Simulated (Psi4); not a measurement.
# CCSD(T)/def2-SVP (core potential) run of SnCl4 (tin tetrachloride)

Aim: the energy change on altering one bond length of SnCl4 (tin tetrachloride) at CCSD(T)/def2-SVP (core potential), from 2 runs. 

The results are computed with Psi4 1.11.

### Step 1. Starting point

SnCl4 has 5 atoms, charge 0, and is taken as a singlet. SMILES: `[Cl][Sn]([Cl])([Cl])[Cl]`. Geometry: relaxed at PBE0-D4/def2-TZVP.

Bond lengths: Cl1–Sn2 2.287 Å, Sn2–Cl3 2.287 Å, Sn2–Cl4 2.287 Å, Sn2–Cl5 2.287 Å. Angles: Cl1–Sn2–Cl3 109.5°, Cl1–Sn2–Cl4 109.5°, Cl1–Sn2–Cl5 109.5°, Cl3–Sn2–Cl4 109.5°, Cl3–Sn2–Cl5 109.5°, Cl4–Sn2–Cl5 109.5°.

### Step 2. The energy at CCSD(T)/def2-SVP (core potential)

The input, cl4sn.in:

```
memory 2200 MB

molecule {
  Cl    -2.07231146    -0.30556871     3.78122859
  Sn    -0.00001890     0.00000000    -0.00005669
  Cl     3.58828755    -2.40705755     0.12481641
  Cl    -2.57378808    -1.41383639    -3.17199979
  Cl     1.05783089     4.12644376    -0.73400742
  units au
  symmetry c1
}

set {
  basis           def2-SVP
  reference       rhf
  puream          true
  e_convergence   1e-09
  d_convergence   1e-08
  scf_type        pk
  num_frozen_docc 24
}

result = energy('ccsd(t)')
print_variables()
```

Command:

```console
$ psi4 -i cl4sn.in -o cl4sn.out -n 1
```

cl4sn.out (excerpt; [...] marks lines left out):

```text
[...]
    !!!  WARNING: ECP capability is in beta. Please check occupations closely.  !!!
[...]
  Running in c1 symmetry.
[...]
  Nuclear repulsion =  591.733399093361641
[...]
  Multiplicity = 1
[...]
  Nalpha       = 45
  Nbeta        = 45
[...]
    Number of basis functions: 98
[...]
   @RHF iter   1: -2050.88760381379734   -1.61192e+00   3.10471e-03 ADIIS/DIIS
[...]
   @RHF iter  10: -2050.94866362582661   -1.27329e-11   9.62997e-09 DIIS
[...]
    Orbital Energies [Eh]
    ---------------------
    Doubly Occupied:
       1A   -104.821419     2A   -104.821359     3A   -104.821354
       4A   -104.821350     5A    -10.584060     6A    -10.584053
       7A    -10.584050     8A    -10.584046     9A     -8.058629
      10A     -8.058619    11A     -8.058614    12A     -8.058610
      13A     -8.055692    14A     -8.055691    15A     -8.055686
      16A     -8.055680    17A     -8.055678    18A     -8.055675
      19A     -8.055672    20A     -8.055671    21A     -5.990229
      22A     -4.180926    23A     -4.180925    24A     -4.180925
      25A     -1.454529    26A     -1.454527    27A     -1.454526
      28A     -1.445380    29A     -1.445380    30A     -1.133677
      31A     -1.096116    32A     -1.096107    33A     -1.096103
      34A     -0.688529    35A     -0.557747    36A     -0.557743
[...]
  @RHF Final Energy: -2050.94866362582661
   => Energetics <=
    Nuclear Repulsion Energy =            591.7333990933616406
    One-Electron Energy =               -4095.7915342995420360
    Two-Electron Energy =                1453.1094715803535564
    Total Energy =                      -2050.9486636258270664
[...]
 Multipole Moments:
 ------------------------------------------------------------------------------------
     Multipole            Electronic (a.u.)      Nuclear  (a.u.)        Total (a.u.)
 ------------------------------------------------------------------------------------
 L = 1.  Multiply by 2.5417464519 to convert [e a0] to [Debye]
 Dipole X            :         -0.0005227            0.0004616           -0.0000611
 Dipole Y            :          0.0000918           -0.0000923           -0.0000005
 Dipole Z            :         -0.0014737            0.0012923           -0.0001814
 Magnitude           :                                                    0.0001914
[...]
      * MP2 total energy                      = -2051.571754970343136
[...]
      * CCSD total energy                     = -2051.619346522913929
[...]
      * CCSD(T) total energy                  = -2051.634763879664661
[...]
```

It took 43 s on 1 thread of Intel Xeon 6975P-C (Granite Rapids), shared host; peak memory 0.66 GiB.

### Step 3. The distorted shape

The input, job.in:

```
memory 2200 MB

molecule geom {
  0 1
  Cl    -0.415626     0.212387     2.840205
  Sn     0.680984     0.374087     0.839235
  Cl     2.579834    -0.899673     0.905315
  Cl    -1.361990    -0.748170    -1.678550
  Cl     1.240774     2.557707     0.450845
  symmetry c1
}

set {
  basis def2-SVP
  reference rhf
  puream true
  e_convergence 1e-09
  d_convergence 1e-08
  scf_type pk
  num_frozen_docc 24
}

e, wfn = energy("ccsd(t)", return_wfn=True)
```

Command:

```console
$ psi4 -i job.in -o job.out -n 1
```

job.out (excerpt; [...] marks lines left out):

```text
[...]
  Running in c1 symmetry.
[...]
  Nuclear repulsion =  537.359501363534491
[...]
  Multiplicity = 1
[...]
  Nalpha       = 45
  Nbeta        = 45
[...]
    Number of basis functions: 98
[...]
   @RHF iter   1: -2050.67960874749542   -1.80414e+00   4.06533e-03 DIIS/ADIIS
[...]
   @RHF iter  12: -2050.83005850272912   -1.18234e-11   9.41048e-09 DIIS
[...]
    Orbital Energies [Eh]
    ---------------------
    Doubly Occupied:
       1A   -104.854597     2A   -104.854546     3A   -104.854543
       4A   -104.743743     5A    -10.616744     6A    -10.616742
       7A    -10.616738     8A    -10.500243     9A     -8.091266
      10A     -8.091260    11A     -8.091256    12A     -8.088163
      13A     -8.088155    14A     -8.088152    15A     -8.088100
      16A     -8.088097    17A     -8.088093    18A     -7.974767
      19A     -7.972167    20A     -7.972167    21A     -6.028267
      22A     -4.218788    23A     -4.217823    24A     -4.217822
      25A     -1.490084    26A     -1.490083    27A     -1.484809
      28A     -1.481581    29A     -1.481581    30A     -1.152906
      31A     -1.124499    32A     -1.124494    33A     -0.984869
      34A     -0.702116    35A     -0.575831    36A     -0.575829
[...]
  @RHF Final Energy: -2050.83005850272912
   => Energetics <=
    Nuclear Repulsion Energy =            537.3595013635344912
    One-Electron Energy =               -3986.2859165021932313
    Two-Electron Energy =                1398.0963566359298511
    Total Energy =                      -2050.8300585027291163
[...]
 Multipole Moments:
 ------------------------------------------------------------------------------------
     Multipole            Electronic (a.u.)      Nuclear  (a.u.)        Total (a.u.)
 ------------------------------------------------------------------------------------
 L = 1.  Multiply by 2.5417464519 to convert [e a0] to [Debye]
 Dipole X            :          7.4225173           -6.2860513            1.1364659
 Dipole Y            :          4.0777474           -3.4534308            0.6243166
 Dipole Z            :          9.1467817           -7.7462799            1.4005018
 Magnitude           :                                                    1.9085941
[...]
      * MP2 total energy                      = -2051.462938083919198
[...]
      * CCSD total energy                     = -2051.514960630375299
[...]
      * CCSD(T) total energy                  = -2051.537262289894898
[...]
```

Wall time 47 s (1 thread of Intel Xeon 6975P-C (Granite Rapids), shared host); peak memory 0.65 GiB.

### Step 4. What came out

Level: CCSD(T)/def2-SVP (core potential), 24 core orbitals frozen.

| quantity | value |
| --- | --- |
| first shape: total energy | -2051.63476 Eh |
| first shape: HOMO energy (Hartree–Fock orbitals) | -13.10 eV |
| first shape: LUMO energy (Hartree–Fock orbitals) | 0.82 eV |
| first shape: HOMO–LUMO gap (Hartree–Fock orbitals) | 13.91 eV |
| first shape: correlation energy (24 core orbitals frozen) | -686.1 mEh |
| first shape: (T) correction | -15.42 mEh |
| first shape: T1 diagnostic | 0.008 |
| distorted shape: total energy | -2051.53726 Eh |
| distorted shape: HOMO energy (Hartree–Fock orbitals) | -10.41 eV |
| distorted shape: LUMO energy (Hartree–Fock orbitals) | -2.66 eV |
| distorted shape: HOMO–LUMO gap (Hartree–Fock orbitals) | 7.74 eV |
| distorted shape: correlation energy (24 core orbitals frozen) | -707.2 mEh |
| distorted shape: (T) correction | -22.30 mEh |
| distorted shape: T1 diagnostic | 0.020 |
| energy change with the Sn2–Cl4 bond stretched from 2.287 to 3.431 Å | 2.653 eV |

**Reading.** With the Sn2–Cl4 bond stretched from 2.287 to 3.431 Å the energy rises by 2.65 eV (61 kcal/mol). The first shape isn't relaxed at this level, so the change isn't measured from a minimum. A restricted reference can't describe the breaking bond well at this length. The triples (first shape) make up 2.2 % of the correlation energy. The triples (distorted shape) make up 3.2 % of the correlation energy.
